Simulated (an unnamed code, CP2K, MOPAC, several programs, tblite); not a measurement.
Energy against volume for CsH in the rocksalt structure, at fixed shape and fractional coordinates, computed by several methods (PBE and r2SCAN, where shown, with plane waves in the unnamed code); the cell shown is that of r2SCAN. The symmetry is Fm-3m (No. 225, cubic); a = 6.379 Å in the conventional setting, 32.44 Å³ an atom. Cs is surrounded by 6 H at 3.19 Å; H is surrounded by 6 Cs at 3.19 Å. Spin-unpolarised throughout; all numbers are computed. Energies count from each curve's lowest point; fits are third-order Birch-Murnaghan.

```cif
data_structure
_symmetry_space_group_name_H-M 'P 1'
_symmetry_Int_Tables_number 1
_cell_length_a 4.5103
_cell_length_b 4.5103
_cell_length_c 4.5103
_cell_angle_alpha 60.000
_cell_angle_beta 60.000
_cell_angle_gamma 60.000
_cell_volume 64.88
loop_
_atom_site_label
_atom_site_type_symbol
_atom_site_fract_x
_atom_site_fract_y
_atom_site_fract_z
_atom_site_occupancy
Cs1 Cs 0.00000 0.00000 0.00000 1
H1 H 0.50000 0.50000 0.50000 1
```

PM7 (MOPAC), on the shape of the cell shown, as a cluster of 64 atoms at the zone centre:

| V (Å³/atom) | E (meV/atom) |
| --- | --- |
| 28.547 | 0.00 |
| 30.493 | 155.17 |
| 32.439 | 321.22 |
| 34.386 | 488.00 |
| 36.332 | 641.12 |

The lowest point is an end point, so the minimum isn't bracketed.

light PBE (260 eV, its own mesh), on the shape of the cell shown:

| V (Å³/atom) | E (meV/atom) |
| --- | --- |
| 29.844 | 12.23 |
| 31.142 | 4.17 |
| 32.439 | 0.26 |
| 33.737 | 0.00 |
| 35.035 | 1.67 |
| 36.332 | 5.81 |

V₀ = 33.32 Å³ an atom and B₀ = 9 GPa.

GFN2-xTB (tblite), on the shape of the cell shown, as a cluster of 64 atoms at the zone centre:
```tsv
V (Å³/atom)	E (meV/atom)
28.547	10.44
30.493	9.34
32.439	8.75
34.386	6.03
36.332	0.00
```
The lowest point is an end point, so the minimum isn't bracketed.

**Question.** PBE, on the shape of its own relaxed cell, gives
```tsv
V (Å³/atom)	E (meV/atom)
31.229	4.06
32.225	1.05
33.222	0.00
34.219	0.67
35.215	2.81
```
What equilibrium volume and bulk modulus follow?

**Answer.** V₀ = 33.31 Å³ an atom and B₀ = 9 GPa.

PBE/DZVP (CP2K), on the shape of the cell shown:
```
V (Å³/atom)  E (meV/atom)
     28.547         50.90
     30.493         21.76
     32.439          5.37
     34.386          0.00
     36.332          4.00
```

Wall-clock times: PBE single point in the unnamed code (11 runs, 2 atoms), 0.33 to 0.63 s each on 2 threads. They ran on Arm Neoverse V1. The hosts were shared, and the unnamed code was a development build.
